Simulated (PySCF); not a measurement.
# One shape, several levels: triplet GaBr

Wanted: a comparison of 6 runs (U-r2SCAN/aug-cc-pVTZ, U-revPBE/aug-cc-pVTZ, U-wB97M-V/aug-cc-pVTZ, UBLYP/aug-cc-pVTZ, UCAM-B3LYP/aug-cc-pVTZ, USCS-MP2/aug-cc-pVTZ) of triplet GaBr. Input form: a Python script.

The calculation is run with PySCF 2.14.0.

1 further run of the same task is left out (set aside as unsound or not needed). Runs told in other sessions of the task aren't counted.

## 1. The molecule

GaBr: 2 atoms, total charge 0, spin state triplet. SMILES of the parent species: `[Ga][Br]`. The shape comes from GFN2-xTB, which is rough for such elements, and wasn't checked as a minimum. That shape belongs to the parent species and isn't relaxed for this state.

Bond lengths: Ga1–Br2 2.402 Å.

## 2. A single-point energy at U-r2SCAN/aug-cc-pVTZ (run 1)

Input file calc.py:

```python
from pyscf import gto, dft

molecule = gto.M(
    atom='''
Ga   0.000000   0.000000   0.000000
Br   0.000000   0.000000   2.401950
''',
    verbose=3,
    spin=2,
    basis='aug-cc-pvtz',
    charge=0,
    max_memory=1860,
)

myscf = dft.UKS(molecule)
myscf.xc = 'r2scan'
myscf.grids.level = 5
myscf.conv_tol = 1e-10
myscf.kernel()
if not myscf.converged:
    myscf = myscf.newton().run(myscf.mo_coeff, myscf.mo_occ)

e_tot = myscf.e_tot
print('E = %.10f Eh' % e_tot)
```

Launch:

```
$ OMP_NUM_THREADS=1 python calc.py
```

What it wrote:

```text
<dir> SyntaxWarning: invalid escape sequence '\W'
  S = {(paw_set(r)[0], bool(re.search(r"spin_orbit\W+true|paw_fr", str((r.get("files") or {}).get("input") or "")) or re.search("(?i)spin.orbit\W+(value\W+)?(true|yes)|value\W+spin-orbit", json.dumps(r.get("inputs"), default=str)))) for r in records}

WARN: HOMO -0.0805398876390822 >= LUMO -0.248595598961184

WARN: HOMO -0.167139126553305 >= LUMO -0.245338913164759

WARN: HOMO -0.117707244995925 >= LUMO -0.222869978400793

WARN: HOMO -0.130298795935702 >= LUMO -0.222601436112736

WARN: HOMO -0.135070709610519 >= LUMO -0.220709235559903

WARN: HOMO -0.13446749285379 >= LUMO -0.218495029521401

WARN: HOMO -0.133760833065314 >= LUMO -0.216455437095741

WARN: HOMO -0.134242763354074 >= LUMO -0.216610121396956

WARN: HOMO -0.134167293454708 >= LUMO -0.21666994305148

WARN: HOMO -0.134140355316205 >= LUMO -0.216672936524709

WARN: HOMO -0.13413632202974 >= LUMO -0.216683092515218

WARN: HOMO -0.134136947636421 >= LUMO -0.21668303677194

WARN: HOMO -0.134136643164916 >= LUMO -0.216682873230826

WARN: HOMO -0.134136680724846 >= LUMO -0.216682767113891

WARN: HOMO -0.134136689965434 >= LUMO -0.216682781644548

WARN: HOMO -0.134136686829567 >= LUMO -0.216682779625676

WARN: HOMO -0.134136679994239 >= LUMO -0.216682779067903

WARN: HOMO -0.134136682800647 >= LUMO -0.2166827698954

WARN: HOMO -0.134136700368196 >= LUMO -0.216682781093731

converged SCF energy = -4499.00919507008  <S^2> = 2.005913  2S+1 = 3.0039394
E = -4499.0091950701 Eh
```

Run time: 73 s. Hardware: 1 thread of Arm Neoverse V1, shared host; peak memory 0.68 GiB.

## 3. The energy at U-revPBE/aug-cc-pVTZ (run 2)

Input file start.xyz:

```xyz
2

Ga     0.000000     0.000000     0.000000
Br     0.000000     0.000000     2.401950
```

Input file calc.py:

```python
from pyscf import gto, dft

mol = gto.M(
    atom='start.xyz',
    max_memory=1860,
    charge=0,
    verbose=4,
    spin=2,
    basis='aug-cc-pvtz',
)

calc0 = dft.UKS(mol, xc='revpbe')
calc0.grids.level = 5
calc0.conv_tol = 1e-10
calc0.kernel()
if not calc0.converged:
    calc0 = calc0.newton().run(calc0.mo_coeff, calc0.mo_occ)

e_final = calc0.e_tot
print(f'total energy: {e_final:.8f} hartree')
```

Launch:

```
$ OMP_NUM_THREADS=1 python calc.py
```

What it wrote:

```text
<dir> SyntaxWarning: invalid escape sequence '\W'
  S = {(paw_set(r)[0], bool(re.search(r"spin_orbit\W+true|paw_fr", str((r.get("files") or {}).get("input") or "")) or re.search("(?i)spin.orbit\W+(value\W+)?(true|yes)|value\W+spin-orbit", json.dumps(r.get("inputs"), default=str)))) for r in records}

PySCF version 2.14.0

[... 61 lines left out ...]
[... the frontier-level lines of each cycle are left out ...]
[... 17 lines left out ...]
[... 17 lines left out ...]
[... 17 lines left out ...]
[... 1 line left out ...]
cycle= 11 E= -4498.67735804946  delta_E= -2.72e-09  |g|= 4.53e-06  |ddm|= 7.61e-05


cycle= 12 E= -4498.67735804949  delta_E= -2.36e-11  |g|= 1.3e-06  |ddm|= 1.08e-05


Extra cycle  E= -4498.67735804948  delta_E= 4.55e-12  |g|= 1.82e-06  |ddm|= 3.9e-06
converged SCF energy = -4498.67735804948  <S^2> = 2.0032905  2S+1 = 3.0021928
total energy: -4498.67735805 hartree
```

Wall time 26 s (1 thread of Arm Neoverse V1, shared host); peak memory 0.63 GiB.

Runs 3 to 4 aren't shown in full; the table further down has their settings and results.

## 4. The energy at UCAM-B3LYP/aug-cc-pVTZ (run 5)

Input file job.py:

```python
from pyscf import gto, dft

mol = gto.M(
    atom='Ga 0.000000 0.000000 0.000000; Br 0.000000 0.000000 2.401950',
    max_memory=1860,
    spin=2,
    charge=0,
    basis='aug-cc-pvtz',
    verbose=4,
)

mf = dft.UKS(mol)
mf.xc = 'cam-b3lyp'
mf.grids.level = 5
mf.conv_tol = 1e-10
mf.kernel()
if not mf.converged:
    mf = mf.newton().run(mf.mo_coeff, mf.mo_occ)

etot = mf.e_tot
print('Final energy', etot)
```

Launch:

```
$ OMP_NUM_THREADS=1 python job.py
```

What it wrote:

```text
<dir> SyntaxWarning: invalid escape sequence '\W'
  S = {(paw_set(r)[0], bool(re.search(r"spin_orbit\W+true|paw_fr", str((r.get("files") or {}).get("input") or "")) or re.search("(?i)spin.orbit\W+(value\W+)?(true|yes)|value\W+spin-orbit", json.dumps(r.get("inputs"), default=str)))) for r in records}

PySCF version 2.14.0

[... 49 lines left out ...]
[... the frontier-level lines of each cycle are left out ...]
[... 3 lines left out ...]
[... 50 lines left out ...]
converged SCF energy = -4499.27547988952  <S^2> = 2.0071954  2S+1 = 3.0047931
Final energy -4499.275479889524
```

It took 86 s on 1 thread of Arm Neoverse V1, shared host; peak memory 0.63 GiB.

## 5. A single-point energy at USCS-MP2/aug-cc-pVTZ (run 6)

Input file calc.py:

```python
from pyscf import gto, scf, mp

system = gto.M(
    atom=[
    ('Ga', (0.000000, 0.000000, 0.000000)),
    ('Br', (0.000000, 0.000000, 2.401950)),
],
    spin=2,
    charge=0,
    verbose=3,
    max_memory=1860,
    basis='aug-cc-pvtz',
)

mf = scf.UHF(system)
mf.conv_tol = 1e-10
mf.kernel()
if not mf.converged:
    mf = mf.newton().run(mf.mo_coeff, mf.mo_occ)

pt = mp.MP2(mf, frozen=18).run()
etot = mf.e_tot + 1.2 * pt.e_corr_os + pt.e_corr_ss / 3
print(f'total energy: {etot:.8f} hartree')
```

Launch:

```
$ OMP_NUM_THREADS=1 python calc.py
```

What it wrote:

```text
<dir> SyntaxWarning: invalid escape sequence '\W'
  S = {(paw_set(r)[0], bool(re.search(r"spin_orbit\W+true|paw_fr", str((r.get("files") or {}).get("input") or "")) or re.search("(?i)spin.orbit\W+(value\W+)?(true|yes)|value\W+spin-orbit", json.dumps(r.get("inputs"), default=str)))) for r in records}

WARN: HOMO 0.00912054327873714 >= LUMO -0.267551498865052

converged SCF energy = -4495.73201550532  <S^2> = 2.0124797  2S+1 = 3.0083083
E(UMP2) = -4496.0637770022  E_corr = -0.331761496876256
E(SCS-UMP2) = -4496.03985961893  E_corr = -0.307844113606727
total energy: -4496.03985962 hartree
```

Wall time 12 s (1 thread of Arm Neoverse V1, shared host); peak memory 0.39 GiB.

## 6. The series

```csv
run,level,nlc grid,integration grid,energy (Eh),dipole moment (D) of the reference,HOMO energy (eV),⟨S²⟩,wall time
1,U-r2SCAN/aug-cc-pVTZ,–,5,-4499.009195,1.54,-3.65,2.006,73 s
2,U-revPBE/aug-cc-pVTZ,–,5,-4498.677358,1.20,-3.33,2.003,26 s
3,U-wB97M-V/aug-cc-pVTZ,1,5,-4498.786570,1.46,-5.99,2.007,2.1 min
4,UBLYP/aug-cc-pVTZ,–,5,-4499.134535,1.01,-3.05,2.002,26 s
5,UCAM-B3LYP/aug-cc-pVTZ,–,5,-4499.275480,1.48,-5.31,2.007,86 s
6,USCS-MP2/aug-cc-pVTZ,–,–,-4496.039860,2.34,-6.79,2.012,12 s
```

## 7. Results

| quantity | value |
| --- | --- |
| run 6: total energy | -4496.03986 Eh |
| run 6: dipole moment (Hartree–Fock density) | 2.34 D |
| run 6: HOMO energy (Hartree–Fock orbitals) (highest over α and β) | -6.79 eV |
| run 6: LUMO energy (Hartree–Fock orbitals) (lowest over α and β) | -1.49 eV |
| run 6: correlation energy (18 core orbitals frozen) | -307.8 mEh |
| run 6: ⟨S²⟩ of the reference determinant | 2.012 |

In words: Over runs 1, 2, 3, 4, 5 the dipole moment (its size) runs from 1.01 D (UBLYP/aug-cc-pVTZ) to 1.54 D (U-r2SCAN/aug-cc-pVTZ). Totals of different functionals can't be ranked against each other. All runs together took 5.8 min, the longest 2.1 min.
